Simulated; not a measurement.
**PtCS2: a series of runs**

A sequence of runs on PtCS2, in the order made. Open shells can settle in several states, so each run is read by itself.

Computed with an electronic-structure code (DFT PBE+D3(BJ), scalar-relativistic, plane waves, PAW, unless a step's input says otherwise).

2 further runs of the same task are left out: 2 set aside as unsound or not needed.

## 1. The structure to begin with

It takes space group P3m1 (No. 156, trigonal). The conventional cell has a = 3.541 Å, b = 3.541 Å, c = 17.984 Å, α = 90.00°, β = 90.00°, γ = 120.00°. Around Pt (site symmetry 3m) lie 3 C at 2.07 Å and 6 S at 2.39 Å. S (site symmetry 3m) has 3 C at 2.24 Å and 3 Pt at 2.39 Å as nearest neighbours. S (site symmetry 3m) is surrounded by 1 C at 1.56 Å. C (site symmetry 3m) is surrounded by 1 S at 1.56 Å and 3 Pt at 2.07 Å.

As a file:

```
CELL_PARAMETERS angstrom
3.54131 0.00000 0.00000
-1.77065 3.06686 0.00000
0.00000 0.00000 17.98388
ATOMIC_POSITIONS crystal
Pt 0.00000 0.00000 0.29148
S 0.33333 0.66667 0.36054
S 0.66667 0.33333 0.22242
C 0.66667 0.33333 0.30924
```

## 2. C at a grid point over the surface, its height relaxed

input.yaml reads:

```yaml
crystal:
  lattice:
    - [3.5413053603, 0.0, 0.0]
    - [-1.7706526802, 3.0668604046, 0.0]
    - [0.0, 0.0, 17.9838776832]
  atoms:
    - { symbol: Pt, position: [0.0, 0.0, 0.2914798985] }
    - { symbol: S, position: [0.3333333333, 0.6666666667, 0.3605383554] }
    - { symbol: S, position: [0.6666666667, 0.3333333333, 0.2224214416] }
    - { symbol: C, position: [0.6666666667, 1.3333333333, 0.3092397128], spin: 2.0 }
basis:
  ecutwfc: 420
kpoints:
  mp_grid: { grid: [9, 9, 1] }
hamiltonian:
  xc: pbe
  pseudopotentials: { kind: paw, paw: { folder: soft_1 } }
  dispersion: d3bj
scf:
  occupations: { method: gaussian, width: 0.05 }
output:
  forces: true
  eigenvalues: true
  populations: true
  write_density: true
  write_potential: true
  elf: true
  volumetric_format: npy
magnetization:
  spin_polarized: true
relax:
  adjacent_minimum: "off"
  f_tol: 0.025
  max_steps: 16
  constraints: [{ sites: [0, 1, 2] }, { sites: [3], fix: xy }]
efield:
  axis: 3
  dipole_correction: true
  ramp_width: 0.04
```

Command:

```bash
$ dft run input.yaml --threads 1 --pin off --max-ram 3072MiB --backend cpu --events-out ev --progress --plain --runs-dir out
```

The program printed:

```text
Warning: RAYON_NUM_THREADS=1 ignored (pool sized by the plan → 1); use --threads N
Engine: dft, aarch64-unknown-linux-gnu
Pseudopotentials: kind: paw
Pseudopotential: Pt, paw, valence charge 18, recommended cutoff 420 eV (normal), <dir>
Pseudopotential: S, paw, valence charge 6, recommended cutoff 420 eV (normal), <dir>
Pseudopotential: C, paw, valence charge 4, recommended cutoff 420 eV (normal), <dir>
Functional definition: PBE
  parameter kappa = 0.804
  parameter beta = 0.06672455060314922
  exchange = pbe_x(kappa = kappa, mu = beta*pi^2/3)
  correlation = pbe_c(beta = beta)
Crystal: 4 atoms, lattice volume = 195.317 Å³
Basis set: ecut = 420 eV, 3775 PW (Γ), exchange–correlation on 48×48×250 points (8 copies of the dense FFT grid, shifted against one another)
Bands: 22, of which v1, the nominal top of the filled ones, is band 17 counted from 1 (16 counted from 0)
Symmetry: 6 space group operations
k-points: 12 of 81 (time reversal used)
Non-local potential: Pt, projectors of the file, l = 0: 3, l = 1: 2, l = 2: 2, l = 3: 1
Non-local potential: S, projectors of the file, l = 0: 2, l = 1: 2, l = 2: 1
Non-local potential: C, projectors of the file, l = 0: 2, l = 1: 2, l = 2: 1
PAW form: soft (Blöchl's): semilocal exchange-correlation on the pseudo side does not see the compensation charge
PAW one-centre angular grid: Pt, 590 points (default); XC on 64 Gauss nodes
PAW one-centre angular grid: S, 110 points (default); XC on 64 Gauss nodes
PAW one-centre angular grid: C, 110 points (default); XC on 64 Gauss nodes
Initial density: superposition of atomic densities (neutral atoms: chi_scale 0, normalization atom)
Starting moments: Σ|m| = 2 μB on 1 of 4 sites
Initial wavefunctions: pseudopotential atomic-orbital guess
Functional: x = pbe(κ = 0.804, μ = 0.2195149727645171), c = pbe(β = 0.06672455060314922)
SCF iter   1: F=—  HF=-14569.946047 eV  |F-HF|=—  |Δ(HF+E_count)|=         —  Δρ=3.30e-2 (↑2.42e-2 ↓3.30e-2)  dr2=4.71e0  dr2_m=7.08e-1  M=0.357 μB ∫|m|=0.464 μB  β_m=0.37  ethr=3.10e-3  p=0.000 e·Å  D=1.33e-6 V/Å  ΔV_dip=-0.00 eV  dr2_dipole=5.36e-2  V_vac-E_F(+/−)=3.95/3.95 eV  ⟨swp⟩=10.0  Hψ=3827  notcnv=0
Mixer restart at iter 1: flushing history
efield: sawtooth ramp at fractional position 0.7715 (placed from the atoms, in the widest stretch of the axis that holds none; the zero of the levels goes with the place), width 0.0400; the density the first Hamiltonian is built on has a dipole p = 0.000 e·Å; the dipole correction subtracts the counter field D = 1.33e-6 V/Å, which shifts the + side's vacuum level by -0.00 eV against the − side's; the planar-averaged density in the ramp window peaks in size at 4.5e-6 e/Å³
preconditioner: auto → none  [insulator: Δε(μ)=0.085 eV  Ē_g=10.600 eV  σ=0.050 eV  W_gap=0.56  n_scr=10 (ndim 8)  ℏωp=13.5 eV  f_vac=0.670  D(μ)=1.80/eV (n_scr^D=6)  ε∞_Penn≈2.6]
SCF iter   2: F=—  HF=-14571.860099 eV  |F-HF|=—  |Δ(HF+E_count)|=    1.91e0  Δρ=1.92e-2 (↑1.64e-2 ↓1.92e-2)  dr2=2.46e0  dr2_m=3.53e-1  M=0.296 μB ∫|m|=0.355 μB  β_m=0.28  ethr=3.10e-3  p=-0.102 e·Å  D=-9.46e-2 V/Å  ΔV_dip=1.70 eV  dr2_dipole=3.66e-1  V_vac-E_F(+/−)=5.61/3.91 eV  ⟨swp⟩=4.6  Hψ=1619  notcnv=0  defer=16
preconditioner: auto → LDOS  [metal: Δε(μ)=0.019 eV  Ē_g=10.648 eV  σ=0.050 eV  W_gap=0.21  n_scr=10 (ndim 8)  ℏωp=13.5 eV  f_vac=0.672  D(μ)=4.32/eV (n_scr^D=10)]
spin=Collinear: LDOS preconditioning applied to the charge; magnetization (m = ρ↑ − ρ↓) channel mixes plain (no charge-response kernel on spin).
density mixer auto → msr1: a metal under ldos (density of states about μ 0.99 of a free-electron gas's, 10 screened modes)
SCF iter   3: F=—  HF=-14572.386636 eV  |F-HF|=—  |Δ(HF+E_count)|=   5.27e-1  Δρ=1.48e-2 (↑1.30e-2 ↓1.48e-2)  dr2=7.54e-1  dr2_m=2.55e-1  M=0.304 μB ∫|m|=0.342 μB  β_m=0.51  ethr=3.10e-3  p=-0.072 e·Å  D=-6.71e-2 V/Å  ΔV_dip=1.21 eV  dr2_dipole=1.22e-1  V_vac-E_F(+/−)=5.02/3.82 eV  ⟨swp⟩=3.4  Hψ=871  notcnv=0  defer=18
SCF iter   4: F=—  HF=-14573.842369 eV  |F-HF|=—  |Δ(HF+E_count)|=    1.46e0  Δρ=6.85e-3 (↑6.85e-3 ↓4.30e-3)  dr2=2.23e-1  dr2_m=3.63e-2  M=0.167 μB ∫|m|=0.184 μB  β_m=0.78  ethr=2.22e-3  p=-0.051 e·Å  D=-4.72e-2 V/Å  ΔV_dip=0.85 eV  dr2_dipole=2.21e-2  V_vac-E_F(+/−)=4.36/3.51 eV  ⟨swp⟩=3.5  Hψ=1057  notcnv=0  defer=18
SCF iter   5: F=—  HF=-14573.903030 eV  |F-HF|=—  |Δ(HF+E_count)|=         —  Δρ=1.71e-3 (↑1.58e-3 ↓1.71e-3)  dr2=3.09e-2  dr2_m=8.33e-4  M=0.059 μB ∫|m|=0.062 μB  β_m=0.78  ethr=6.56e-4  p=-0.045 e·Å  D=-4.19e-2 V/Å  ΔV_dip=0.75 eV  dr2_dipole=4.67e-3  V_vac-E_F(+/−)=4.21/3.45 eV  ⟨swp⟩=3.1  Hψ=1034  notcnv=0  defer=16
SCF iter   6: F=—  HF=-14573.901663 eV  |F-HF|=—  |Δ(HF+E_count)|=   1.37e-3  Δρ=9.16e-4 (↑9.16e-4 ↓9.14e-4)  dr2=1.15e-2  dr2_m=5.55e-5  M=0.043 μB ∫|m|=0.045 μB  β_m=0.76  ethr=9.10e-5  p=-0.042 e·Å  D=-3.87e-2 V/Å  ΔV_dip=0.70 eV  dr2_dipole=5.78e-4  V_vac-E_F(+/−)=4.15/3.45 eV  ⟨swp⟩=2.6  Hψ=914  notcnv=0  defer=16
SCF iter   7: F=—  HF=-14573.900893 eV  |F-HF|=—  |Δ(HF+E_count)|=   7.70e-4  Δρ=5.29e-4 (↑5.29e-4 ↓5.14e-4)  dr2=4.83e-3  dr2_m=1.24e-5  M=0.041 μB ∫|m|=0.042 μB  β_m=0.80  ethr=3.38e-5  p=-0.043 e·Å  D=-3.99e-2 V/Å  ΔV_dip=0.72 eV  dr2_dipole=5.04e-4  V_vac-E_F(+/−)=4.17/3.45 eV  ⟨swp⟩=1.9  Hψ=654  notcnv=0  defer=16
SCF iter   8: F=—  HF=-14573.900363 eV  |F-HF|=—  |Δ(HF+E_count)|=   5.30e-4  Δρ=1.45e-4 (↑1.22e-4 ↓1.45e-4)  dr2=4.30e-4  dr2_m=8.32e-6  M=0.032 μB ∫|m|=0.032 μB  β_m=0.79  ethr=1.42e-5  p=-0.042 e·Å  D=-3.87e-2 V/Å  ΔV_dip=0.70 eV  dr2_dipole=8.69e-5  V_vac-E_F(+/−)=4.17/3.47 eV  ⟨swp⟩=2.9  Hψ=859  notcnv=0  defer=16
SCF iter   9: F=—  HF=-14573.900360 eV  |F-HF|=—  |Δ(HF+E_count)|=   2.87e-6  Δρ=8.33e-5 (↑7.54e-5 ↓8.33e-5)  dr2=3.41e-5  dr2_m=5.57e-6  M=0.026 μB ∫|m|=0.026 μB  β_m=0.79  ethr=1.26e-6  p=-0.041 e·Å  D=-3.79e-2 V/Å  ΔV_dip=0.68 eV  dr2_dipole=2.95e-7  V_vac-E_F(+/−)=4.16/3.48 eV  ⟨swp⟩=2.2  Hψ=807  notcnv=0  defer=16
SCF iter  10: F=—  HF=-14573.900364 eV  |F-HF|=—  |Δ(HF+E_count)|=   3.70e-6  Δρ=4.99e-5 (↑3.76e-5 ↓4.99e-5)  dr2=6.91e-6  dr2_m=2.73e-6  M=0.021 μB ∫|m|=0.021 μB  β_m=0.90  ethr=1.00e-7  p=-0.041 e·Å  D=-3.79e-2 V/Å  ΔV_dip=0.68 eV  dr2_dipole=6.74e-7  V_vac-E_F(+/−)=4.16/3.48 eV  ⟨swp⟩=2.2  Hψ=883  notcnv=0  defer=16
SCF iter  11: F=—  HF=-14573.900369 eV  |F-HF|=—  |Δ(HF+E_count)|=   5.49e-6  Δρ=3.06e-5 (↑2.91e-5 ↓3.06e-5)  dr2=2.96e-6  dr2_m=1.40e-6  M=0.015 μB ∫|m|=0.016 μB  β_m=0.93  ethr=2.03e-8  p=-0.041 e·Å  D=-3.78e-2 V/Å  ΔV_dip=0.68 eV  dr2_dipole=5.27e-7  V_vac-E_F(+/−)=4.16/3.48 eV  ⟨swp⟩=2.7  Hψ=1071  notcnv=0  defer=16
SCF iter  12: F=—  HF=-14573.900371 eV  |F-HF|=—  |Δ(HF+E_count)|=   1.94e-6  Δρ=2.59e-5 (↑2.59e-5 ↓2.23e-5)  dr2=1.84e-6  dr2_m=6.91e-7  M=0.011 μB ∫|m|=0.011 μB  β_m=0.87  ethr=8.69e-9  p=-0.041 e·Å  D=-3.78e-2 V/Å  ΔV_dip=0.68 eV  dr2_dipole=2.05e-8  V_vac-E_F(+/−)=4.16/3.48 eV  ⟨swp⟩=2.4  Hψ=995  notcnv=0  defer=16
SCF iter  13: F=—  HF=-14573.900374 eV  |F-HF|=—  |Δ(HF+E_count)|=   2.38e-6  Δρ=1.29e-5 (↑1.29e-5 ↓1.25e-5)  dr2=3.72e-7  dr2_m=2.09e-7  M=0.006 μB ∫|m|=0.006 μB  β_m=0.82  ethr=5.40e-9  p=-0.041 e·Å  D=-3.78e-2 V/Å  ΔV_dip=0.68 eV  dr2_dipole=2.32e-8  V_vac-E_F(+/−)=4.16/3.48 eV  ⟨swp⟩=3.0  Hψ=1239  notcnv=0  defer=16
SCF iter  14: F=—  HF=-14573.900374 eV  |F-HF|=—  |Δ(HF+E_count)|=   8.50e-7  Δρ=3.82e-6 (↑3.82e-6 ↓3.27e-6)  dr2=8.32e-8  dr2_m=7.59e-9  M=0.001 μB ∫|m|=0.001 μB  β_m=0.73  ethr=1.09e-9  p=-0.041 e·Å  D=-3.78e-2 V/Å  ΔV_dip=0.68 eV  dr2_dipole=1.28e-9  V_vac-E_F(+/−)=4.16/3.48 eV  ⟨swp⟩=3.1  Hψ=1203  notcnv=0  defer=16
SCF iter  15: F=-14573.900374 eV  HF=-14573.900374 eV  |F-HF|=1.29e-8  |Δ(HF+E_count)|=   4.77e-8  Δρ=1.11e-6 (↑1.11e-6 ↓1.10e-6)  dr2=5.53e-9  dr2_m=1.10e-9  M=0.000 μB ∫|m|=0.000 μB  ethr=2.45e-10  p=-0.041 e·Å  D=-3.78e-2 V/Å  ΔV_dip=0.68 eV  dr2_dipole=7.40e-12  V_vac-E_F(+/−)=4.16/3.48 eV  ⟨swp⟩=16.5  Hψ=5066  notcnv=0
WARN: the starting moments were not kept: the SCF closed with an absolute magnetisation of 2.0e-4 μB, where they sum to 2 μB in size (1 site). That is at most 0.1 of that sum. Measured as dr2_m measures the in/out step, that magnetisation stands 6.0e-9 eV from none, at or under the dr2_threshold of 1.6e-5 eV: it is no larger than a step whose dr2_m would equal this threshold. The system may hold no moment; this SCF shows only that its start led to no more than that. To try another start: raise the starting moments (crystal.atoms[].spin, magnetization.per_species, magnetization.initial_magnetization, or on a non-collinear deck that types none of these the spinor_matrix: blocks that start its atoms; where the total moment is fixed, keep their sum and leave initial_magnetization as it is; typed ones take the place of any that the run laid by itself, positive ones on a crystal's lanthanoids without a Hubbard term where scf.initial_density.shell_occupations: [] is typed) or, if the notice of its spin-set hold's release reads "site moments contracting" or "site moments show no strong build", lengthen the hold (scf.mixing.spin_hold: { on: { confirm: 4 } }). Each may lead to a state that holds a moment. A second SCF, from the converged charge density, with the starting moments and any scf.initial_density.shell_occupations laid on it anew, would have followed, and was not run: the deck does not ask for one (magnetization.retry_lost_moments is false, the default). To let it run, set magnetization.retry_lost_moments: true and run the deck again, where that key's refused combinations let it; where memory then withholds it, that run's warning says so.
SCF 1 converged in 15 iterations: F = -14573.900374 eV  dr2 = 5.53e-9
relax step   1: F+E_penalty+E_count = -14573.90037448 eV  Δ(F+E_penalty+E_count) = +0.000e0 eV  max|allowed force component| = 5.528e0 eV/Å  Δτ_max = 0.0000 Å  (15 SCF iters, dr2 threshold 1.56e-5 eV, accepted)
[... from here on, the SCF cycles and remarks between the steps are left out ...]
relax step   2: F+E_penalty+E_count = -14574.13594816 eV  Δ(F+E_penalty+E_count) = -2.356e-1 eV  max|allowed force component| = 4.006e0 eV/Å  Δτ_max = 0.0498 Å  (8 SCF iters, dr2 threshold 1.00e-4 eV, accepted)
relax step   3: F+E_penalty+E_count = -14574.52037346 eV  Δ(F+E_penalty+E_count) = -3.844e-1 eV  max|allowed force component| = 1.891e0 eV/Å  Δτ_max = 0.1397 Å  (24 SCF iters, dr2 threshold 1.00e-4 eV, accepted)
relax step   4: F+E_penalty+E_count = -14574.73839692 eV  Δ(F+E_penalty+E_count) = -2.180e-1 eV  max|allowed force component| = 1.123e0 eV/Å  Δτ_max = 0.1522 Å  (14 SCF iters, accepted)
relax step   5: F+E_penalty+E_count = -14574.93181332 eV  Δ(F+E_penalty+E_count) = -1.934e-1 eV  max|allowed force component| = 8.436e-1 eV/Å  Δτ_max = 0.2000 Å  (13 SCF iters, accepted)
relax step   6: F+E_penalty+E_count = -14575.04159272 eV  Δ(F+E_penalty+E_count) = -1.098e-1 eV  max|allowed force component| = 7.782e-1 eV/Å  Δτ_max = 0.1357 Å  (17 SCF iters, accepted)
relax step   7: F+E_penalty+E_count = -14575.17607540 eV  Δ(F+E_penalty+E_count) = -1.345e-1 eV  max|allowed force component| = 5.616e-1 eV/Å  Δτ_max = 0.1972 Å  (15 SCF iters, accepted)
relax step   8: F+E_penalty+E_count = -14575.27227326 eV  Δ(F+E_penalty+E_count) = -9.620e-2 eV  max|allowed force component| = 5.412e-1 eV/Å  Δτ_max = 0.1950 Å  (11 SCF iters, accepted)
relax step   9: F+E_penalty+E_count = -14575.36061737 eV  Δ(F+E_penalty+E_count) = -8.834e-2 eV  max|allowed force component| = 3.548e-1 eV/Å  Δτ_max = 0.1950 Å  (15 SCF iters, accepted)
relax step  10: F+E_penalty+E_count = -14575.44844758 eV  Δ(F+E_penalty+E_count) = -8.783e-2 eV  max|allowed force component| = 3.330e-1 eV/Å  Δτ_max = 0.1950 Å  (15 SCF iters, accepted)
relax step  11: F+E_penalty+E_count = -14575.46777906 eV  Δ(F+E_penalty+E_count) = -1.933e-2 eV  max|allowed force component| = 6.841e-2 eV/Å  Δτ_max = 0.1950 Å  (13 SCF iters, accepted)
relax step  12: F+E_penalty+E_count = -14575.46883855 eV  Δ(F+E_penalty+E_count) = -1.059e-3 eV  max|allowed force component| = 8.682e-3 eV/Å  Δτ_max = 0.0346 Å  (10 SCF iters, accepted)
WARN: The output density's exchange-correlation potential varies sharply where the density is thin. Do not read a vacuum level from v_tot or v_xc, or from such a field of the output density. On a cell that repeats whose density bears no net charge and no dipole along the vacuum's axis use v_es (v_loc + v_h of the components); under efield.dipole_correction with no amplitude use v_es + v_field, which holds any external_charges[].barrier, or the levels of the report's work_function block, which leave it out; under a non-zero efield.amplitude the vacuum is tilted and has no level; on a cell that repeats and bears such a dipole with no correction it is tilted too, and efield.dipole_correction with no amplitude gives each side of its ramp a level where efield: is served; in a cell that repeats whose density bears a net charge (total_charge, or a fill off its count) it is curved and has none; of a slab under crystal.periodic whose density bears no net charge use v_es, which has a level on each side, short of where the two are joined; of another it falls or rises all the way out and has none; of a slab beside external_charges read slab_vacuum_level instead, which it has where they leave it neutral. The grid or the basis barely resolves most such structure, and the values can differ between equally converged runs; as a rule a tighter scf.convergence.dr2_threshold does not remove it. Where the density itself ripples (under the LDA too) a higher basis.ecutwfc lessens it. The files hold the spikes' plane waves up to the density's cutoff. Files: v_tot_of_output_density and the like, and their columns of v_z.tsv (output.write_potential); v_xc_of_output_density and the like, and their columns of v_comp_z.tsv (output.write_potential_components). Measured: with its Gaussian average of σ = 0.25 Å subtracted twice, the exchange-correlation potential is over 0.1 eV at 98 of the grid points where the equally averaged density (valence and model cores) is under 1e-3 e/Å³, and 0.409 eV at the most among them, at an averaged density of 5.9e-8 e/Å³. The input density's (outcome.potential() and, of a run that writes arrays, v_tot and v_xc) is over 0.1 eV, so measured, at 82 points of its own thin density, 0.515 eV at the most. See output.write_potential in the manual, Limitations
SCF converged after 10 iterations
Stability not checked: this state was not tested for a lower state beside it, because the mixer in use, unlike msr1, does not test its closes by its own steps (another_mixer; see scf.mixing.algorithm and scf.lower_state_search)
Magnetization: -1.2347 μB (16.3827 up, 17.6173 down)
Absolute magnetization: 1.2461 μB (∫|ρ↑−ρ↓|, with the PAW one-centre terms)
Spin contamination: 0.0087 ħ² per cell (⟨S²⟩ above its minimum at these occupations)
Per-site moments (μB) at R_I (Å): [(-0.11571439073631433, 0.9867887477720346), (-0.02606457343279545, 0.8911086528523625), (-0.10579359789826283, 0.9867887477720346), (-0.6263858365090061, 0.8911086528523625)]
Free energy (F): -14575.468839 eV
Harris-Foulkes:  -14575.468839 eV  (|F-HF|=3.08e-9)
Internal energy: -14575.467029 eV  (E = F + TS)
E sigma→0 (E₀):  -14575.467934 eV
Entropy (-TS):   -0.001809 eV (-0.452 meV/atom)
Fermi energy:    -0.120545 eV
Dipole field:    D = 0.008336 V/Å  (p = 0.008997 e·Å, saw-weighted, corrected)
Work function:   Φ+ = 5.3102 eV   Φ− = 5.4601 eV
Levels:          The Fermi level and band energies are counted from a zero that moves with the ramp; work functions are not
--- Per-component energies (eV) ---
  E_band       = -684.185320
  E_kinetic    = 885.993528
  E_local      = -20447.941749  (includes V_loc(G=0)·N_el)
  E_nonlocal   = 299.215644
  E_hartree    = 9706.912147
  E_xc         = -454.802941
  E_vxc        = -491.699715  (∫ρ·V_xc dr)
  E_paw        = -10799.668646  (= ΣΔE_a)
  E_vpaw       = -343.517527  (= ΣTr[D̂ρ^β])
  E_aug_tail   = 0.001133  (compensation charges beyond the density's cutoff)
  E_efield     = 0.000037  (sawtooth field / dipole correction)
  E_vefield    = -0.064589  (∫n·V_field dr)
  E_ewald      = 6235.898898
  E_disp       = -1.075082  (pairwise vdW)
  E_smearing   = -0.001809  (= −TS)
  E_closure    = 0.000000  (closes the sum)
  Σ components = -14575.468839   (vs F -14575.468839, Δ=0.00e0)
--- Forces (eV/Å), atoms counted from 1 ---
  atom   1  Pt     0.00000000     0.00000000    -0.44228991
  atom   2  S     -0.00000000     0.00000000     1.01978514
  atom   3  S      0.00000000    -0.00000000    -0.58617529
  atom   4  C      0.00000000     0.00000000     0.00868218
  max |Σ_I F_I| component: 2.12e-6 eV/Å
--- Band table (eV; the first three rows and the last of 24) ---
  k-point 0 ↑: bands = ["-99.5903", "-53.7695", "-53.7695", "-53.6896", "-16.8308", "-13.7412", "-8.2089", "-7.1236", "-7.1236", "-4.9824", "-4.3618", "-4.3618", "-3.0734", "-3.0734", "-2.4493", "-1.2535", "-0.0717", "-0.0717", "0.6285", "2.7671", "2.7671", "4.7065"]
  k-point 1 ↑: bands = ["-99.5903", "-53.7722", "-53.7702", "-53.6892", "-16.6822", "-13.6908", "-8.5098", "-7.0680", "-7.0349", "-5.2156", "-4.6616", "-4.4368", "-3.4569", "-2.7943", "-2.0365", "-1.1235", "-0.1655", "-0.0859", "0.7603", "2.4682", "2.9888", "4.9513"]
  k-point 2 ↑: bands = ["-99.5901", "-53.7790", "-53.7719", "-53.6883", "-16.2642", "-13.5636", "-9.2396", "-6.9797", "-6.9061", "-5.8541", "-4.9830", "-4.2357", "-3.5743", "-2.6132", "-2.4851", "-1.1027", "-0.1961", "0.4160", "0.9924", "2.4020", "3.4455", "5.4390"]
  k-point 11 ↓: bands = ["-99.6618", "-53.8671", "-53.8671", "-53.7827", "-14.9255", "-13.3014", "-11.9519", "-8.3455", "-6.5591", "-5.8183", "-5.0587", "-4.7869", "-4.6978", "-3.7542", "-2.4275", "-1.9085", "-0.3781", "0.2904", "1.4665", "2.6212", "2.9441", "6.1354"]
--- Relaxed structure (12 steps of the walk, 12 accepted, 0 SCFs on fresh bases) ---
  F+E_penalty+E_count = -14575.46883855 eV   max|allowed force component| = 8.682e-3 eV/Å
  atoms:
    - { symbol: Pt, position: [9.25185853800444e-18, 3.238150488543893e-17, 0.2914798985] }
    - { symbol: S, position: [0.33333333333333337, 0.6666666666666667, 0.3605383554] }
    - { symbol: S, position: [0.6666666666666665, 0.3333333333333333, 0.2224214416] }
    - { symbol: C, position: [0.6666666666666666, 1.3333333333333333, 0.39932112084751314] }
--- Löwdin populations: 4 sites ---
  site symbol       q [e]    m [muB]
     0     Pt     17.3889    -0.1074
     1      S      5.6108     0.0003
     2      S      6.2502    -0.1673
     3      C      4.4208    -0.9332
  spilling = 0.009687 (of n_electrons = 34.000000)
```

Caution: the run may have ended on a state that is not the lowest.


Density in a lattice plane of the grid's cell (edges 3.54 and 17.98 Å, at 0.333 of the third edge), which holds S and C.

Ten even steps from '0' (0.00 e/Å³) to '9' (1.39 e/Å³):
```
000000
000000
000000
000000
000000
000000
000000
000000
000000
000000
000121
111797
242232
353111
222666
101777
000010
000000
000000
000000
```
Columns run along the first of these edges and rows up along the second, over one cell in 6 and 20 even steps from the bottom left corner. Atoms in the plane (fractional): S at (0.67, 0.22), C at (0.67, 0.40).

ELF in the same plane.

Ten even steps from ' ' (0.00) to '@' (0.95):
```
            
            
            
            
            
            
            
            
            
      ==**==
..  ..@@@@@@
--==--%%  %%
--**----##--
::--::......
==::==%%--%%
++  ++%%++%%
::  ::%%@@%%
      ::--::
            
            
```
Columns run along the first of these edges and rows up along the second, over one cell in 6 and 20 even steps from the bottom left corner. Atoms in the plane (fractional): S at (0.67, 0.22), C at (0.67, 0.40).

Both are smooth fields of the valence electrons: close to the nuclei they are not physical.

Spin density (up less down) in a lattice plane of the grid's cell (edges 3.54 and 17.98 Å, at 0.333 of the third edge), which holds S and C.

Ten even steps from ' ' (-0.34 e/Å³) to '@' (0.00 e/Å³):
```
@@@@@@@@@@@@
@@@@@@@@@@@@
@@@@@@@@@@@@
@@@@@@@@@@@@
@@@@@@@@@@@@
@@@@@@@@@@@@
@@@@@@@@@@@@
@@@@@@@@@@@@
@@@@@@@@@@@@
@@@@@@@@@@@@
@@@@@@##==##
@@@@@@##  ##
@@@@@@##--##
@@@@@@@@@@@@
@@@@@@@@%%@@
@@@@@@@@@@@@
@@@@@@@@@@@@
@@@@@@@@@@@@
@@@@@@@@@@@@
@@@@@@@@@@@@
```
Columns run along the first of these edges and rows up along the second, over one cell in 6 and 20 even steps from the bottom left corner. Atoms in the plane (fractional): S at (0.67, 0.22), C at (0.67, 0.40).

The highest ELF values outside the cores: 0.96 beside C, off the lines to its neighbours, 0.8 Å from C; 0.94 beside S, off the lines to its neighbours, 1.0 Å from S; 0.87 on the S–Pt line, 0.8 Å from S.

[end of part 1 of 2]

Time and hardware: of two timed runs behind this (PBE+D3(BJ) relaxation; inputs of 4 atoms), the shorter took 5.1 min of wall time and the longer 7.5 min, on one thread of Arm Neoverse V1. The hosts were shared, so the times are rough. The program was a development build.
